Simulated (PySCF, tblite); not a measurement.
# C6H8NOP: geometry, infrared bands and NMR shifts

What infrared bands and NMR shifts should C6H8NOP (`COc1cnc(C)pc1`) show?

The runs use tblite 0.8.0 and PySCF 2.14.0, with density-fitted response routines of our own; the level of theory stands in each step. All values are computed, except where a source is named. Atoms are numbered from 0 throughout.

## Step 1: The starting structure

17 atoms, charge 0, multiplicity 1; geometry from: force field or distance geometry start.

Bonds of the start (Å): C0–O1 1.42, O1–C2 1.39, C2–C3 1.39, C3–N4 1.37, N4–C5 1.36, C5–C6 1.50, C5–P7 1.83, P7–C8 1.84, C8–C2 1.39, C0–H9 1.10, C0–H10 1.09, C0–H11 1.11, C3–H12 1.10, C6–H13 1.09, C6–H14 1.09, C6–H15 1.09, C8–H16 1.08.

## Step 2: Optimising the geometry with GFN2-xTB

Job settings and geometry (Å):

```
{"job": {"kind": "relax", "xc": "GFN2-xTB", "basis": "xTB"}, "charge": 0, "multiplicity": 1}
C     -3.157700     0.198100     0.422500
O     -2.374700    -0.355300    -0.623400
C     -0.994400    -0.272500    -0.477100
C     -0.334900     0.338400     0.578900
N      1.008800     0.451900     0.804700
C      1.936100    -0.026200    -0.068900
C      3.383000     0.181500     0.279200
P      1.533100    -0.861200    -1.651200
C     -0.298800    -0.845700    -1.529900
H     -2.984700    -0.302500     1.382800
H     -3.007400     1.279000     0.502600
H     -4.220300     0.037300     0.163400
H     -0.900900     0.782700     1.413300
H      3.485200     0.601800     1.284900
H      3.847400     0.878000    -0.422900
H      3.920000    -0.772100     0.277600
H     -0.846800    -1.301300    -2.346400
```

Launch:

```
> OMP_NUM_THREADS=1 python probes_run.py task.json out
```

This one command runs all jobs of the session in turn.

Output:

```text
step      E/eV     max force
  0    -718.02851    2.719
  1    -718.30155    1.249
  2    -718.36611    0.573
  3    -718.39247    0.376
  4    -718.41073    0.386
  5    -718.42498    0.310
  6    -718.44016    0.300
  7    -718.44931    0.264
  8    -718.45525    0.173
  9    -718.45859    0.190
 10    -718.46024    0.108
 11    -718.46095    0.059
 12    -718.46139    0.059
 13    -718.46175    0.061
 14    -718.46199    0.043
 15    -718.46213    0.028
 16    -718.46223    0.030
 17    -718.46235    0.033
 18    -718.46245    0.025
 19    -718.46251    0.012
 20    -718.46253    0.009
```

Along the way:

```csv
step,energy from step 0 (eV),largest force (eV/Å)
0,0.0000,2.7186
1,-0.2730,1.2489
2,-0.3376,0.5727
3,-0.3640,0.3763
4,-0.3822,0.3861
5,-0.3965,0.3100
6,-0.4117,0.3001
7,-0.4208,0.2639
8,-0.4267,0.1726
9,-0.4301,0.1897
10,-0.4317,0.1084
11,-0.4324,0.0590
12,-0.4329,0.0588
13,-0.4332,0.0607
14,-0.4335,0.0426
15,-0.4336,0.0280
16,-0.4337,0.0300
17,-0.4338,0.0328
18,-0.4339,0.0247
19,-0.4340,0.0124
20,-0.4340,0.0092
```

Close pairs (by a distance rule), those that changed most:

```csv
bond,before (Å),after (Å),change (Å)
P7–C8,1.836,1.724,-0.112
C5–P7,1.834,1.766,-0.068
N4–C5,1.361,1.308,-0.053
C3–N4,1.367,1.321,-0.046
O1–C2,1.390,1.362,-0.029
C3–H12,1.102,1.082,-0.020
C0–H11,1.105,1.089,-0.017
C0–O1,1.419,1.408,-0.011
```

The end geometry stands in the next job.

## Step 3: Harmonic vibrations with GFN2-xTB

Job settings and geometry (Å):

```
{"job": {"kind": "ir", "xc": "GFN2-xTB", "basis": "xTB"}, "charge": 0, "multiplicity": 1}
C     -3.130338     0.196109     0.415142
O     -2.309064    -0.346024    -0.591632
C     -0.956951    -0.256086    -0.459603
C     -0.313417     0.346072     0.618714
N      0.996290     0.436434     0.768177
C      1.867642    -0.030635    -0.088077
C      3.312641     0.171125     0.266101
P      1.494614    -0.860834    -1.600957
C     -0.226042    -0.820856    -1.501304
H     -2.956683    -0.289308     1.380703
H     -2.982745     1.275970     0.516674
H     -4.151865     0.000627     0.092542
H     -0.876206     0.789743     1.429031
H      3.385322     0.596768     1.263481
H      3.783975     0.848341    -0.445327
H      3.850106    -0.775209     0.232836
H     -0.794277    -1.270207    -2.306411
```

Output:

```text
mode    cm-1     km/mol
  1     -19.8      0.57
  2      77.7      2.29
  3     108.4      1.91
  4     214.3      1.66
  5     236.8      0.83
  6     244.6      1.23
  7     306.1      2.72
  8     352.2      5.30
  9     375.4      1.42
 10     433.7      1.33
 11     451.9      8.30
 12     490.7     12.02
 13     627.5      0.00
 14     673.3     11.06
 15     718.0     17.54
 16     794.7     19.67
 17     852.3      0.33
 18     874.8      4.10
 19     972.5      9.87
 20     986.5     26.10
 21    1010.8      8.91
 22    1071.1     13.52
 23    1121.3      2.14
 24    1146.6     28.23
 25    1157.2     23.84
 26    1187.0    236.37
 27    1257.8     16.36
 28    1327.3    153.00
 29    1367.9     14.14
 30    1387.2      3.17
 31    1403.1      2.87
 32    1459.9     21.48
 33    1465.2     12.50
 34    1470.7      6.31
 35    1480.4     45.57
 36    1497.8    152.52
 37    1530.2      1.37
 38    2935.9     37.70
 39    2948.2     30.30
 40    3001.6     15.69
 41    3016.1      8.98
 42    3027.0     15.73
 43    3046.2      6.71
 44    3049.4     12.63
 45    3061.6     28.56
```

The strongest bands and the atoms that carry them (share of the mass-weighted mode):

```csv
cm⁻¹,km/mol,atoms
1147,28.2,"C5 27 %, H11 15 %, H13 10 %"
1187,236.4,"H16 29 %, O1 29 %, C2 20 %"
1327,153.0,"C2 22 %, C3 16 %, N4 15 %, H16 13 %"
1480,45.6,"H9 40 %, H10 39 %"
1498,152.5,"C3 41 %, C2 19 %, H12 11 %"
2936,37.7,"H10 48 %, H9 44 %"
2948,30.3,"H9 50 %, H10 46 %"
3062,28.6,H12 92 %
```

## Step 4: NMR shieldings: PBE0/pcSseg-1

Settings changed since step 3:

```diff
@@ -1,2 +1,2 @@
-{"job": {"kind": "ir", "xc": "GFN2-xTB", "basis": "xTB"}, "charge": 0, "multiplicity": 1}
+{"job": {"kind": "nmr", "xc": "PBE0", "basis": "pcSseg-1"}, "charge": 0, "multiplicity": 1}
 C     -3.130338     0.196109     0.415142
```

With the program's defaults for keys left out, this is: GIAO PBE0/pcSseg-1 NMR shielding, non-relativistic, gas phase.

Output:

```text
coarse grid: 15248 points
cycle   1  E = -704.0191701558  dE =  1.511e+00  |g| = 5.462e-01  |ddm| = 4.023e+00
cycle   2  E = -703.9711383184  dE =  4.803e-02  |g| = 7.550e-01  |ddm| = 1.218e+00
cycle   3  E = -704.0778821588  dE = -1.067e-01  |g| = 9.992e-02  |ddm| = 7.337e-01
cycle   4  E = -704.0796491592  dE = -1.767e-03  |g| = 3.753e-02  |ddm| = 1.047e-01
cycle   5  E = -704.0799476087  dE = -2.984e-04  |g| = 1.221e-02  |ddm| = 3.903e-02
cycle   6  E = -704.0799785677  dE = -3.096e-05  |g| = 5.192e-03  |ddm| = 1.576e-02
cycle   7  E = -704.0799847966  dE = -6.229e-06  |g| = 1.782e-03  |ddm| = 6.567e-03
final grid: 144352 points
cycle   8  E = -704.1437661294  dE = -3.372e-05  |g| = 1.318e-02  |ddm| = 3.544e-02
cycle   9  E = -704.1437072151  dE =  5.891e-05  |g| = 2.075e-02  |ddm| = 2.825e-02
cycle  10  E = -704.1438034690  dE = -9.625e-05  |g| = 2.199e-03  |ddm| = 2.019e-02
cycle  11  E = -704.1438047141  dE = -1.245e-06  |g| = 4.397e-04  |ddm| = 2.421e-03
cycle  12  E = -704.1438047510  dE = -3.697e-08  |g| = 2.015e-04  |ddm| = 5.325e-04
cycle  13  E = -704.1438047605  dE = -9.503e-09  |g| = 4.270e-05  |ddm| = 2.114e-04
cycle  14  E = -704.1438047611  dE = -5.107e-10  |g| = 1.283e-05  |ddm| = 7.294e-05
converged SCF energy = -704.1438047611

GIAO shielding tensors (ppm)
atom      isotropic    diamagn.    paramagn.     s11        s22        s33       span
  0 C      131.362     245.435    -114.073    103.949    112.343    177.792     73.843
  1 O      233.086     396.103    -163.018    143.668    272.953    282.637    138.969
  2 C       29.806     259.238    -229.432    -54.379     14.986    128.810    183.189
  3 C       53.805     255.874    -202.068    -21.407     33.400    149.423    170.829
  4 N     -105.278     333.847    -439.125   -416.732   -170.998    271.895    688.626
  5 C       -4.595     263.635    -268.231   -165.391      0.849    150.755    316.146
  6 C      154.262     247.245     -92.982    130.778    143.054    188.955     58.177
  7 P       98.715     968.453    -869.738   -128.234    -69.149    493.528    621.762
  8 C       23.029     261.864    -238.836   -128.623     27.448    170.262    298.885
  9 H       27.909      29.715      -1.806     24.608     25.490     33.630      9.022
 10 H       27.903      29.680      -1.777     24.606     25.460     33.644      9.037
 11 H       27.429      27.263       0.166     22.947     26.157     33.182     10.235
 12 H       23.426      34.088     -10.662     18.199     22.984     29.094     10.895
 13 H       28.935      28.666       0.269     24.627     28.126     34.051      9.424
 14 H       28.441      27.867       0.574     24.568     27.590     33.167      8.598
 15 H       28.450      28.092       0.358     24.202     28.232     32.916      8.714
 16 H       22.577      31.495      -8.917     19.305     20.289     28.138      8.833
```

Wall time 33 s (1 thread of Arm Neoverse V2, shared host); peak memory 0.88 GiB.

The references, computed at this level on geometries of the same kind, shield at (ppm): 1H TMS 31.72, 13C TMS 186.9, 15N NH3 267.7, 17O H2O 336.1, 31P H3PO4 318.4. Their shielding less the atom's gives the shift. The references are single molecules in the gas phase, so shifts against H2O, NH3 or PH3 are not on the usual liquid scales. Atoms listed in one row are averaged.

```csv
atoms,environment,σ (ppm),δ (ppm),δ scaled to CDCl3
C5,substituted aromatic carbon next to a ring nitrogen,-4.6,191.5,185.0
C8,aromatic CH,23.0,163.9,158.0
C2,aromatic carbon bearing oxygen,29.8,157.1,151.4
C3,aromatic CH next to a ring nitrogen,53.8,133.1,128.0
C0,methyl carbon bonded to O,131.4,55.6,52.3
C6,methyl carbon on an aromatic ring,154.3,32.7,30.0
H16,hydrogen on an aromatic CH,22.58,9.14,8.72
H12,hydrogen on an aromatic CH next to a ring nitrogen,23.43,8.29,7.92
"H9, H10, H11",hydrogen on a methyl carbon bonded to O,27.75,3.97,3.85
"H13, H14, H15",hydrogen on a methyl carbon on an aromatic ring,28.61,3.11,3.04
O1,ether oxygen,233.1,103.0,–
N4,pyridine-type ring nitrogen,-105.3,373.0,–
P7,"phosphorus bonded to 2 C, in a 6-membered ring",98.7,219.7,–
```

The scaled column applies a straight-line fit of computed shieldings to shifts measured in CDCl3 (root-mean-square error 0.16 ppm for H, 1.9 ppm for C).

Charges from the same density, by scheme (e):

```csv
atoms,Mulliken,IAO,Hirshfeld,ESP fit
C0,-0.04,-0.21,-0.03,-0.04
O1,-0.48,-0.33,-0.11,-0.28
C2,0.21,0.18,0.07,-0.01
C3,0.08,-0.07,-0.01,0.31
N4,-0.38,-0.26,-0.15,-0.69
C5,-0.29,-0.07,0.01,0.64
C6,-0.18,-0.43,-0.13,-0.55
P7,0.47,0.33,0.08,-0.25
C8,-0.39,-0.39,-0.12,-0.06
```

Mayer bond orders: C0–O1 0.90, O1–C2 1.03, C2–C3 1.30, C3–N4 1.46, N4–C5 1.50, C5–C6 1.02, C5–P7 1.21, P7–C8 1.38, C8–C2 1.39.

Ring of atoms C2, C3, N4, C5, P7, C8: NICS(0) -6.9, NICS(1) -10.1, NICS(1)zz -23.9 ppm.

The fields below are evaluated on a grid from the run's orbitals.

Frontier orbitals at PBE0/pcSseg-1, with the share of their density that lies nearest to each atom:

```csv
orbital,energy (eV),lies on
HOMO,-6.78,"C3, C5 about 20 % each; O1 16 %; P7 15 %"
LUMO,-1.76,"P7 38 %; C3, C8 about 18 % each; N4 7 %"
```

ELF in a plane through or near 13 of the atoms.

Ten even steps from '0' (0.00) to '9' (1.00):
```
0000000000000000000000000000
0000000000000000000000000000
0000000000000000000000000000
0000000000000000000000000000
0000000000000000000000000000
0000028910275009900000000000
0000179960698059920000000000
0000059960587569901542000000
0000027752512835503644561000
0000142886286638503258997000
0000146473251153276859998000
0000012017962373372721891000
0000000035216648458830020000
0000000385665536305620000000
0000001799645599900000000000
0000000699971199940000000000
0000000157730048700000000000
0000000002200000000000000000
0000000000000000000000000000
0000000000000000000000000000
```
The map spans 13.5 Å across and 10.5 Å up, centred on the molecule. Atoms in the plane (x, y in Å): C0 (3.1, 0.4), O1 (2.3, -0.7), C2 (0.9, -0.5), C3 (0.3, 0.7), N4 (-1.0, 0.9), C5 (-1.9, 0.0), C6 (-3.3, 0.4), P7 (-1.5, -1.8), C8 (0.2, -1.7), H11 (4.2, 0.0), H12 (0.9, 1.6), H13 (-3.4, 1.5), H16 (0.7, -2.7).

On the surface of density 0.002 e/bohr³ the electrostatic potential runs from -1.45 V near N4 to 1.08 V near H12.

## Step 5: Summary of results

```
                                                              quantity                                       value
                             strongest single infrared mode (GFN2-xTB)                       1187 cm⁻¹, 236 km/mol
                                          zero-point energy (GFN2-xTB)                               80.4 kcal/mol
                                13C shifts against TMS (PBE0/pcSseg-1)  191.5, 163.9, 157.1, 133.1, 55.6, 32.7 ppm
1H shifts against TMS (PBE0/pcSseg-1, means over atoms taken as alike)                  9.14, 8.29, 3.97, 3.11 ppm
                                17O shifts against H2O (PBE0/pcSseg-1)                                   103.0 ppm
                                15N shifts against NH3 (PBE0/pcSseg-1)                                   373.0 ppm
                              31P shifts against H3PO4 (PBE0/pcSseg-1)                                   219.7 ppm
                                 surface potential, least and greatest                          -1.45 V and 1.08 V
```

In words: Relaxing lowered the energy by 0.434 eV in 20 steps; the bonded pair that moved most is P7–C8, from 1.836 to 1.724 Å. The lowest mode is slightly imaginary (20i cm⁻¹), a soft motion within the noise of the Hessian, so the minimum is not strictly shown. The strongest single mode, at 1187 cm⁻¹, is carried by H16, O1, C2. GFN2-xTB is a fitted tight-binding method: band positions and strengths are rough. Its intensities can rank the bands wrongly. At PBE0/pcSseg-1: The largest span, 689 ppm, is at N4, where the paramagnetic term is -439 ppm. NICS(1)zz of -24 ppm above the planar ring from C2 marks a diatropic (aromatic) ring current. At PBE0/pcSseg-1, counted by nearest atom on the grid, the HOMO lies on C3, C5 about 20 % each; O1 16 %, the LUMO on P7 38 %; C3, C8 about 18 % each.
